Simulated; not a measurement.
# PbS (100): what the settings of a slab run do, part 3 of 3

How much do vacuum, thickness, mesh, cutoff and the like matter for a slab of PbS (100)? Settings are changed run by run, sound or not.

DFT PBE, scalar-relativistic, plane waves, PAW.

## 8. Try: functional LDA

Contents of input.yaml:

```yaml
crystal:
  lattice:
    - [4.2490215878, 0.0, 0.0]
    - [0.0, 4.2490215878, 0.0]
    - [0.0, 0.0, 24.0135359345]
  atoms:
    - { symbol: Pb, position: [0.0, 0.0, 0.3123238502] }
    - { symbol: S, position: [0.5, 0.5, 0.3123238502] }
    - { symbol: Pb, position: [0.5, 0.5, 0.4374412834] }
    - { symbol: S, position: [0.0, 0.0, 0.4374412834] }
    - { symbol: Pb, position: [0.0, 0.0, 0.5625587166] }
    - { symbol: S, position: [0.5, 0.5, 0.5625587166] }
    - { symbol: Pb, position: [0.5, 0.5, 0.6876761498] }
    - { symbol: S, position: [0.0, 0.0, 0.6876761498] }
basis:
  ecutwfc: 420
kpoints:
  mp_grid: { grid: [8, 8, 1] }
hamiltonian:
  xc: lda
scf:
  occupations: { method: gaussian, width: 0.05 }
output:
  forces: true
  stress: true
  eigenvalues: true
  write_density: true
  write_potential: true
  elf: true
  volumetric_format: npy
efield:
  axis: 3
  dipole_correction: true
  ramp_width: 0.04
```

Launch:

```bash
$ dft run input.yaml --threads 2 --pin off --max-ram 4096MiB --backend cpu --events-out ev --progress --plain --runs-dir out
```

Output:

```text
[... 34 lines left out ...]
SCF 1 converged in 9 iterations: F = -49890.554813 eV  dr2 = 6.67e-9
WARN: The output density's exchange-correlation potential varies sharply where the density is thin. Do not read a vacuum level from v_tot or v_xc, or from such a field of the output density. On a cell that repeats whose density bears no net charge and no dipole along the vacuum's axis use v_es (v_loc + v_h of the components); under efield.dipole_correction with no amplitude use v_es + v_field, which holds any external_charges[].barrier, or the levels of the report's work_function block, which leave it out; under a non-zero efield.amplitude the vacuum is tilted and has no level; on a cell that repeats and bears such a dipole with no correction it is tilted too, and efield.dipole_correction with no amplitude gives each side of its ramp a level where efield: is served; in a cell that repeats whose density bears a net charge (total_charge, or a fill off its count) it is curved and has none; of a slab under crystal.periodic whose density bears no net charge use v_es, which has a level on each side, short of where the two are joined; of another it falls or rises all the way out and has none; of a slab beside external_charges read slab_vacuum_level instead, which it has where they leave it neutral. The grid or the basis barely resolves most such structure, and the values can differ between equally converged runs; as a rule a tighter scf.convergence.dr2_threshold does not remove it. Where the density itself ripples (under the LDA too) a higher basis.ecutwfc lessens it. The files hold the spikes' plane waves up to the density's cutoff. Files: v_tot_of_output_density and the like, and their columns of v_z.tsv (output.write_potential); v_xc_of_output_density and the like, and their columns of v_comp_z.tsv (output.write_potential_components). Measured: with its Gaussian average of σ = 0.25 Å subtracted twice, the exchange-correlation potential is over 0.1 eV at 484 of the grid points where the equally averaged density (valence and model cores) is under 1e-3 e/Å³, and 0.252 eV at the most among them, at an averaged density of 6.5e-5 e/Å³. The input density's (outcome.potential() and, of a run that writes arrays, v_tot and v_xc) is over 0.1 eV, so measured, at 484 points of its own thin density, 0.252 eV at the most. See output.write_potential in the manual, Limitations
SCF converged after 9 iterations
Free energy (F): -49890.554813 eV
Harris-Foulkes:  -49890.554813 eV  (|F-HF|=2.79e-9)
Internal energy: -49890.554813 eV  (E = F + TS)
E sigma→0 (E₀):  -49890.554813 eV
Fermi energy:    1.706165 eV
Dipole field:    D = -0.000011 V/Å  (p = -0.000026 e·Å, saw-weighted, corrected)
Work function:   Φ+ = 4.2680 eV   Φ− = 4.2677 eV
Levels:          The Fermi level and band energies are counted from a zero that moves with the ramp; work functions are not
--- Per-component energies (eV) ---
  E_band       = -758.484298
  E_kinetic    = 1567.711647
  E_local      = -38579.382267  (includes V_loc(G=0)·N_el)
  E_nonlocal   = 1534.043458
  E_hartree    = 18475.696894
  E_xc         = -1258.101635
  E_vxc        = -879.937538  (∫ρ·V_xc dr)
  E_paw        = -42675.959238  (= ΣΔE_a)
  E_vpaw       = -1352.318434  (= ΣTr[D̂ρ^β])
  E_aug_tail   = 0.000192  (compensation charges beyond the density's cutoff)
  E_efield     = 0.000000  (sawtooth field / dipole correction)
  E_vefield    = 0.000000  (∫n·V_field dr)
  E_ewald      = 11045.134200
  E_core_change = 0.301936  (= ΣΔE_core)
  E_smearing   = -0.000000  (= −TS)
  E_closure    = -0.000000  (closes the sum)
  Σ components = -49890.554813   (vs F -49890.554813, Δ=0.00e0)
--- Forces (eV/Å), atoms counted from 1 ---
  atom   1  Pb    -0.00000000     0.00000000     0.65026848
  atom   2  S      0.00000000     0.00000000     0.48126568
  atom   3  Pb    -0.00000000     0.00000000    -0.38702525
  atom   4  S      0.00000000     0.00000000    -0.42575510
  atom   5  Pb     0.00000000     0.00000000     0.38701967
  atom   6  S     -0.00000000     0.00000000     0.42575669
  atom   7  Pb     0.00000000     0.00000000    -0.65027527
  atom   8  S     -0.00000000     0.00000000    -0.48125045
  max |Σ_I F_I| component: 4.45e-6 eV/Å
--- Stress (GPa, compression-positive) ---
       -2.850587       0.000000       0.000000
        0.000000      -2.850587       0.000000
        0.000000       0.000000      -2.867596
  P = ⅓ Tr σ = -2.8563 GPa (-28.563 kbar)
--- Band table (eV; the first three rows and the last of 15) ---
  k-point 0: bands = ["-15.3592", "-15.3555", "-15.2728", "-15.2728", "-15.2727", "-15.2727", "-15.2435", "-15.2434", "-15.2096", "-15.2096", "-15.1834", "-15.1412", "-15.1299", "-15.1211", "-15.1095", "-15.1003", "-15.1003", "-15.0980", "-15.0730", "-15.0730", "-11.5721", "-11.0862", "-10.5050", "-10.2086", "-5.8019", "-5.7439", "-5.3192", "-4.8540", "-2.7404", "-1.5416", "-1.5416", "-1.1669", "-1.1161", "-1.1161", "-0.6561", "-0.6561", "-0.4633", "-0.4633", "0.0354", "0.3806", "3.1519", "4.0714", "4.6907", "5.6104", "5.6715", "6.1478", "6.1646", "6.3255"]
  k-point 1: bands = ["-15.3540", "-15.3507", "-15.2747", "-15.2746", "-15.2726", "-15.2726", "-15.2389", "-15.2389", "-15.2132", "-15.2132", "-15.1771", "-15.1362", "-15.1270", "-15.1178", "-15.1132", "-15.1059", "-15.1012", "-15.0952", "-15.0761", "-15.0732", "-11.4905", "-11.0147", "-10.4479", "-10.1801", "-6.0271", "-5.9709", "-5.5610", "-5.1091", "-2.6535", "-1.4181", "-1.3944", "-1.0131", "-0.9983", "-0.9161", "-0.5459", "-0.4454", "-0.3667", "-0.2275", "-0.0126", "0.4564", "3.0375", "4.0349", "4.4609", "5.4078", "5.4799", "5.5433", "5.6822", "5.7722"]
  k-point 2: bands = ["-15.3421", "-15.3399", "-15.2791", "-15.2791", "-15.2722", "-15.2721", "-15.2275", "-15.2275", "-15.2220", "-15.2218", "-15.1628", "-15.1261", "-15.1230", "-15.1218", "-15.1163", "-15.1062", "-15.1018", "-15.0912", "-15.0832", "-15.0744", "-11.2580", "-10.8202", "-10.3014", "-10.1267", "-6.4949", "-6.4820", "-6.1211", "-5.6960", "-2.3809", "-1.0813", "-1.0693", "-0.6729", "-0.5403", "-0.4501", "-0.3603", "-0.2490", "-0.1201", "0.2408", "0.3065", "0.6560", "2.7575", "3.5727", "4.0379", "4.1256", "4.4120", "4.7102", "4.7525", "4.7917"]
  k-point 14: bands = ["-15.3190", "-15.3190", "-15.3044", "-15.3044", "-15.2846", "-15.2846", "-15.2843", "-15.2843", "-15.2064", "-15.2064", "-15.1798", "-15.1798", "-15.1164", "-15.1164", "-15.0921", "-15.0921", "-15.0780", "-15.0780", "-15.0702", "-15.0702", "-10.1803", "-10.1803", "-9.6984", "-9.6984", "-6.2498", "-6.2498", "-5.9016", "-5.9016", "-3.2242", "-3.2242", "-2.7285", "-2.7285", "-2.1564", "-2.1564", "-1.7931", "-1.7931", "-1.0851", "-1.0851", "0.2663", "0.2663", "3.7416", "3.7416", "5.6682", "5.6682", "5.6714", "5.6714", "6.0850", "6.0850"]
```

Wall time 14 s (2 threads of Intel Xeon 6975P-C (Granite Rapids), shared host); peak memory 0.68 GiB.

Read from this run: gap on the mesh 1.01 eV; ionisation potential 4.77 eV; electron affinity 3.76 eV.

## 9. Setting: field of 0.6 V/Å along c

input.yaml, as its differences from that of step 8:

```diff
@@ -19,5 +19,6 @@
 hamiltonian:
-  xc: lda
+  xc: pbe
 scf:
   occupations: { method: gaussian, width: 0.05 }
+  max_iter: 93
 output:
@@ -26,6 +27,2 @@
   eigenvalues: true
-  write_density: true
-  write_potential: true
-  elf: true
-  volumetric_format: npy
 efield:
@@ -34 +31,2 @@
   ramp_width: 0.04
+  amplitude: 0.6
```

Launch:

```bash
$ dft run input.yaml --threads 2 --pin off --max-ram 4096MiB --backend cpu --events-out ev --progress --plain --runs-dir out
```

Output, shortened:

```text
Warning: RAYON_NUM_THREADS=2 ignored (pool sized by the plan → 2); use --threads N
[...]
[... 4 set-up lines as earlier in the session ...]
[...]
Crystal: 8 atoms, lattice volume = 433.545 Å³
[...]
  atom   5  Pb     0.00000000     0.00000000     0.57621048
  atom   6  S     -0.00000000     0.00000000     0.26837059
  atom   7  Pb    -0.00000000     0.00000000    -0.19822651
  atom   8  S      0.00000000     0.00000000    -0.44433367
[...]
--- Stress (GPa, compression-positive) ---
       -0.529329       0.000000       0.000000
        0.000000      -0.529329       0.000000
        0.000000       0.000000      -1.164599
  P = ⅓ Tr σ = -0.7411 GPa (-7.411 kbar)
--- Band table (eV; the first three rows and the last of 15) ---
[...]
```

Run time: 14 s. Hardware: 2 threads of Intel Xeon 6975P-C (Granite Rapids), shared host; peak memory 0.72 GiB.

## 10. Setting: field of -0.3 V/Å along c

input.yaml, as its differences from that of step 9:

```diff
@@ -22,3 +22,3 @@
   occupations: { method: gaussian, width: 0.05 }
-  max_iter: 93
+  max_iter: 86
 output:
@@ -31,2 +31,2 @@
   ramp_width: 0.04
-  amplitude: 0.6
+  amplitude: -0.3
```

Launch:

```bash
$ dft run input.yaml --threads 2 --pin off --max-ram 4096MiB --backend cpu --events-out ev --progress --plain --runs-dir out
```

Output, shortened:

```text
Warning: RAYON_NUM_THREADS=2 ignored (pool sized by the plan → 2); use --threads N
[...]
[... 4 set-up lines as earlier in the session ...]
[...]
Crystal: 8 atoms, lattice volume = 433.545 Å³
[...]
  atom   5  Pb    -0.00000000     0.00000000     0.30152502
  atom   6  S      0.00000000     0.00000000     0.52329183
  atom   7  Pb    -0.00000000     0.00000000    -0.45465314
  atom   8  S     -0.00000000     0.00000000    -0.17512771
[...]
--- Stress (GPa, compression-positive) ---
       -0.582635       0.000000      -0.000000
        0.000000      -0.582635       0.000000
       -0.000000       0.000000      -1.200947
  P = ⅓ Tr σ = -0.7887 GPa (-7.887 kbar)
--- Band table (eV; the first three rows and the last of 15) ---
[...]
```

Wall time 13 s (2 threads of Intel Xeon 6975P-C (Granite Rapids), shared host); peak memory 0.73 GiB.

## 11. Try: k mesh 4×4×1

input.yaml, as its differences from that of step 10:

```diff
@@ -17,3 +17,3 @@
 kpoints:
-  mp_grid: { grid: [8, 8, 1] }
+  mp_grid: { grid: [4, 4, 1] }
 hamiltonian:
@@ -22,3 +22,2 @@
   occupations: { method: gaussian, width: 0.05 }
-  max_iter: 86
 output:
@@ -31,2 +30 @@
   ramp_width: 0.04
-  amplitude: -0.3
```

Launch:

```bash
$ dft run input.yaml --threads 2 --pin off --max-ram 4096MiB --backend cpu --events-out ev --progress --plain --runs-dir out
```

Output:

```text
Warning: RAYON_NUM_THREADS=2 ignored (pool sized by the plan → 2); use --threads N
[... 9 set-up lines as earlier in the session ...]
Crystal: 8 atoms, lattice volume = 433.545 Å³
Basis set: ecut = 420 eV, 8425 PW (Γ), exchange–correlation on 60×60×324 points (8 copies of the dense FFT grid, shifted against one another)
Bands: 48, of which v1, the nominal top of the filled ones, is band 40 counted from 1 (39 counted from 0)
[... 1 set-up line as earlier in the session ...]
k-points: 6 of 16
[... 5 set-up lines as earlier in the session ...]
Initial density: superposition of atomic densities (neutral atoms: chi_scale 0, normalization atom), corrected by the library's trained network
[... 2 set-up lines as earlier in the session ...]
SCF iter   1: F=—  HF=-51237.689795 eV  |F-HF|=—  |Δ(HF+E_count)|=         —  Δρ=1.29e-3  dr2=3.26e-2  ethr=1.77e-3  p=0.000 e·Å  D=1.22e-13 V/Å  ΔV_dip=-0.00 eV  dr2_dipole=3.01e-7  V_vac-E_F(+/−)=3.98/3.98 eV  ⟨swp⟩=7.0  Hψ=1262  notcnv=0  defer=1
efield: sawtooth ramp at fractional position 0.9800 (placed from the atoms, in the widest stretch of the axis that holds none; the zero of the levels goes with the place), width 0.0400; the density the first Hamiltonian is built on has a dipole p = 0.000 e·Å; the dipole correction subtracts the counter field D = 1.22e-13 V/Å, which shifts the + side's vacuum level by -0.00 eV against the − side's; the planar-averaged density in the ramp window peaks in size at 6.8e-6 e/Å³
preconditioner: auto → Resta (q_TF=auto, 2.059 Å⁻¹)  ε∞=2.3  [insulator: Δε(μ)=1.157 eV  Ē_g=13.793 eV  σ=0.050 eV  W_gap=1.00  n_scr=58 (ndim 8)  ℏωp=16.0 eV  f_vac=0.467  D(μ)=0.00/eV (n_scr^D=0)  ε∞_Penn≈2.3  vacuum switching on, ρ_ref=1.4e-2 e/Å³]
SCF iter   2: F=—  HF=-51237.687863 eV  |F-HF|=—  |Δ(HF+E_count)|=   1.93e-3  Δρ=8.10e-4  dr2=1.67e-2  ethr=4.07e-5  p=-0.000 e·Å  D=-1.11e-4 V/Å  ΔV_dip=0.00 eV  dr2_dipole=1.93e-6  V_vac-E_F(+/−)=4.00/3.99 eV  ⟨swp⟩=2.2  Hψ=452  notcnv=0  defer=13
SCF iter   3: F=—  HF=-51237.686016 eV  |F-HF|=—  |Δ(HF+E_count)|=   1.85e-3  Δρ=3.25e-4  dr2=8.46e-4  ethr=2.09e-5  p=0.000 e·Å  D=4.85e-5 V/Å  ΔV_dip=-0.00 eV  dr2_dipole=5.10e-7  V_vac-E_F(+/−)=3.94/3.94 eV  ⟨swp⟩=2.0  Hψ=317  notcnv=0  defer=13
SCF iter   4: F=—  HF=-51237.686166 eV  |F-HF|=—  |Δ(HF+E_count)|=   1.50e-4  Δρ=1.31e-4  dr2=1.28e-4  ethr=1.06e-6  p=-0.000 e·Å  D=-1.46e-4 V/Å  ΔV_dip=0.00 eV  dr2_dipole=3.97e-6  V_vac-E_F(+/−)=3.91/3.91 eV  ⟨swp⟩=2.0  Hψ=341  notcnv=0  defer=13
SCF iter   5: F=—  HF=-51237.686242 eV  |F-HF|=—  |Δ(HF+E_count)|=   7.54e-5  Δρ=4.11e-5  dr2=5.82e-5  ethr=1.60e-7  p=0.001 e·Å  D=4.79e-4 V/Å  ΔV_dip=-0.01 eV  dr2_dipole=4.25e-5  V_vac-E_F(+/−)=3.89/3.90 eV  ⟨swp⟩=2.0  Hψ=389  notcnv=0  defer=13
SCF iter   6: F=—  HF=-51237.686631 eV  |F-HF|=—  |Δ(HF+E_count)|=   3.89e-4  Δρ=2.87e-5  dr2=8.69e-6  ethr=7.27e-8  p=-0.000 e·Å  D=-1.58e-4 V/Å  ΔV_dip=0.00 eV  dr2_dipole=4.50e-6  V_vac-E_F(+/−)=3.89/3.89 eV  ⟨swp⟩=1.8  Hψ=316  notcnv=0  defer=13
SCF iter   7: F=—  HF=-51237.686634 eV  |F-HF|=—  |Δ(HF+E_count)|=   2.58e-6  Δρ=1.05e-5  dr2=7.30e-7  ethr=1.09e-8  p=-0.000 e·Å  D=-3.05e-5 V/Å  ΔV_dip=0.00 eV  dr2_dipole=1.88e-7  V_vac-E_F(+/−)=3.89/3.89 eV  ⟨swp⟩=2.0  Hψ=331  notcnv=0  defer=13
SCF iter   8: F=-51237.686635 eV  HF=-51237.686635 eV  |F-HF|=5.08e-8  |Δ(HF+E_count)|=   7.90e-7  Δρ=2.58e-6  dr2=3.38e-8  ethr=1.25e-10  p=-0.000 e·Å  D=-3.79e-6 V/Å  ΔV_dip=0.00 eV  dr2_dipole=1.74e-9  V_vac-E_F(+/−)=3.89/3.89 eV  ⟨swp⟩=18.7  Hψ=1587  notcnv=0
SCF 1 converged in 8 iterations: F = -51237.686635 eV  dr2 = 3.38e-8
SCF converged after 8 iterations
Free energy (F): -51237.686635 eV
Harris-Foulkes:  -51237.686635 eV  (|F-HF|=5.08e-8)
Internal energy: -51237.686635 eV  (E = F + TS)
E sigma→0 (E₀):  -51237.686635 eV
Fermi energy:    2.085015 eV
Dipole field:    D = 0.000034 V/Å  (p = 0.000082 e·Å, saw-weighted, corrected)
Work function:   Φ+ = 3.8911 eV   Φ− = 3.8919 eV
Levels:          The Fermi level and band energies are counted from a zero that moves with the ramp; work functions are not
--- Per-component energies (eV) ---
  E_band       = -737.510273
  E_kinetic    = 1566.760146
  E_local      = -38559.214875  (includes V_loc(G=0)·N_el)
  E_nonlocal   = 1513.638344
  E_hartree    = 18479.800105
  E_xc         = -1270.284956
  E_vxc        = -876.702353  (∫ρ·V_xc dr)
  E_paw        = -44013.519801  (= ΣΔE_a)
  E_vpaw       = -1341.586751  (= ΣTr[D̂ρ^β])
  E_aug_tail   = 0.000202  (compensation charges beyond the density's cutoff)
  E_efield     = 0.000000  (sawtooth field / dipole correction)
  E_vefield    = 0.000000  (∫n·V_field dr)
  E_ewald      = 11045.134200
  E_smearing   = -0.000000  (= −TS)
  E_closure    = -0.000000  (closes the sum)
  Σ components = -51237.686635   (vs F -51237.686635, Δ=0.00e0)
--- Forces (eV/Å), atoms counted from 1 ---
  atom   1  Pb     0.00000000     0.00000000     0.37584120
  atom   2  S      0.00000000     0.00000000     0.31548231
  atom   3  Pb    -0.00000000     0.00000000    -0.39299517
  atom   4  S     -0.00000000     0.00000000    -0.47052633
  atom   5  Pb     0.00000000     0.00000000     0.39303256
  atom   6  S     -0.00000000     0.00000000     0.47048746
  atom   7  Pb    -0.00000000     0.00000000    -0.37580535
  atom   8  S     -0.00000000     0.00000000    -0.31553933
  max |Σ_I F_I| component: 2.26e-5 eV/Å
--- Stress (GPa, compression-positive) ---
       -0.522306       0.000000       0.000000
        0.000000      -0.522306       0.000000
        0.000000       0.000000      -1.344099
  P = ⅓ Tr σ = -0.7962 GPa (-7.962 kbar)
--- Band table (eV; the first three rows and the last of 6) ---
  k-point 0: bands = ["-15.1577", "-15.1545", "-15.0793", "-15.0793", "-15.0792", "-15.0792", "-15.0502", "-15.0501", "-15.0101", "-15.0100", "-14.9683", "-14.9341", "-14.9233", "-14.9068", "-14.8964", "-14.8940", "-14.8940", "-14.8853", "-14.8677", "-14.8677", "-11.2889", "-10.8108", "-10.2411", "-9.9634", "-5.3703", "-5.3361", "-4.9231", "-4.4511", "-2.3919", "-1.2292", "-1.2292", "-0.8301", "-0.8104", "-0.8104", "-0.3564", "-0.3564", "-0.1731", "-0.1731", "0.3150", "0.6806", "3.5346", "4.3950", "5.0968", "5.7148", "6.0340", "6.4001", "6.5102", "6.5782"]
  k-point 1: bands = ["-15.1415", "-15.1396", "-15.0853", "-15.0853", "-15.0787", "-15.0786", "-15.0348", "-15.0347", "-15.0221", "-15.0220", "-14.9484", "-14.9166", "-14.9160", "-14.9088", "-14.9045", "-14.8957", "-14.8953", "-14.8839", "-14.8770", "-14.8688", "-10.9848", "-10.5569", "-10.0482", "-9.8879", "-6.0698", "-6.0643", "-5.7237", "-5.2987", "-2.0420", "-0.7657", "-0.7654", "-0.3773", "-0.2130", "-0.1395", "-0.0574", "0.0409", "0.1607", "0.5648", "0.6110", "0.9616", "3.1708", "3.9669", "4.4249", "4.5611", "4.8161", "5.1410", "5.1562", "5.2106"]
  k-point 2: bands = ["-15.1269", "-15.1268", "-15.0913", "-15.0913", "-15.0781", "-15.0781", "-15.0339", "-15.0338", "-15.0178", "-15.0177", "-14.9245", "-14.9245", "-14.9188", "-14.9188", "-14.8996", "-14.8996", "-14.8778", "-14.8778", "-14.8754", "-14.8754", "-10.3692", "-10.3692", "-9.8800", "-9.8799", "-6.6362", "-6.6361", "-6.3292", "-6.3291", "-1.0767", "-1.0767", "0.0998", "0.0998", "0.1059", "0.1059", "0.5082", "0.5082", "1.3013", "1.3013", "1.5243", "1.5243", "2.6457", "2.6457", "3.1442", "3.1442", "3.7306", "3.7306", "4.0172", "4.0172"]
  k-point 5: bands = ["-15.1179", "-15.1179", "-15.1023", "-15.1022", "-15.0904", "-15.0904", "-15.0901", "-15.0901", "-14.9929", "-14.9929", "-14.9889", "-14.9889", "-14.9095", "-14.9095", "-14.8788", "-14.8788", "-14.8725", "-14.8725", "-14.8657", "-14.8657", "-9.9501", "-9.9501", "-9.4653", "-9.4652", "-5.8139", "-5.8139", "-5.4628", "-5.4628", "-2.8742", "-2.8742", "-2.3865", "-2.3865", "-1.8220", "-1.8220", "-1.4710", "-1.4710", "-0.7758", "-0.7758", "0.5569", "0.5569", "4.1465", "4.1465", "6.0769", "6.0769", "6.0871", "6.0871", "6.4871", "6.4871"]
```

Run time: 4.3 s. Hardware: 2 threads of Intel Xeon 6975P-C (Granite Rapids), shared host; peak memory 0.66 GiB.

Read from this run: gap on the mesh 1.12 eV; ionisation potential 4.45 eV; electron affinity 3.33 eV.

## 12. All changes side by side

What follows sums up all 3 parts.

| change | outcome | SCF cycles | time | ΔE (meV/atom) | Δγ (J/m²) | largest force (eV/Å) |
| --- | --- | --- | --- | --- | --- | --- |
| base run | converged | 8 | 11 s | 0 | 0 | 0.441 |
| field of 4.0 V/Å along c | converged with warnings | 18 | 23 s | -1164.6 |  | 0.985 |
| no dipole correction, vacuum of 5 Å | converged | 7 | 4.4 s | +5.8 | +0.020 | 0.442 |
| isolated along c | converged with warnings | 8 | 15 s | 0.0 | 0.000 | 0.441 |
| vacuum of 22 Å | converged | 9 | 17 s | 0.0 | 0.000 | 0.441 |
| total charge 1 | refused | 0 | 0.03 s |  |  |  |
| functional LDA | converged | 9 | 14 s |  |  | 0.650 |
| field of 0.6 V/Å along c | converged | 11 | 14 s | -25.3 |  | 0.601 |
| field of -0.3 V/Å along c | converged | 10 | 13 s | -6.3 |  | 0.523 |
| k mesh 4×4×1 | converged | 8 | 4.3 s | +4.7 | +0.017 | 0.471 |

What this shows: Changes count from the base run, and γ keeps the base's bulk energy; total energies of different functionals are not compared. No result came from: total charge 1. The surface energy moves most with no dipole correction, vacuum of 5 Å (+0.020 J/m²). A run that converges on a poor setting still gives a wrong number; convergence of the SCF says nothing on that.
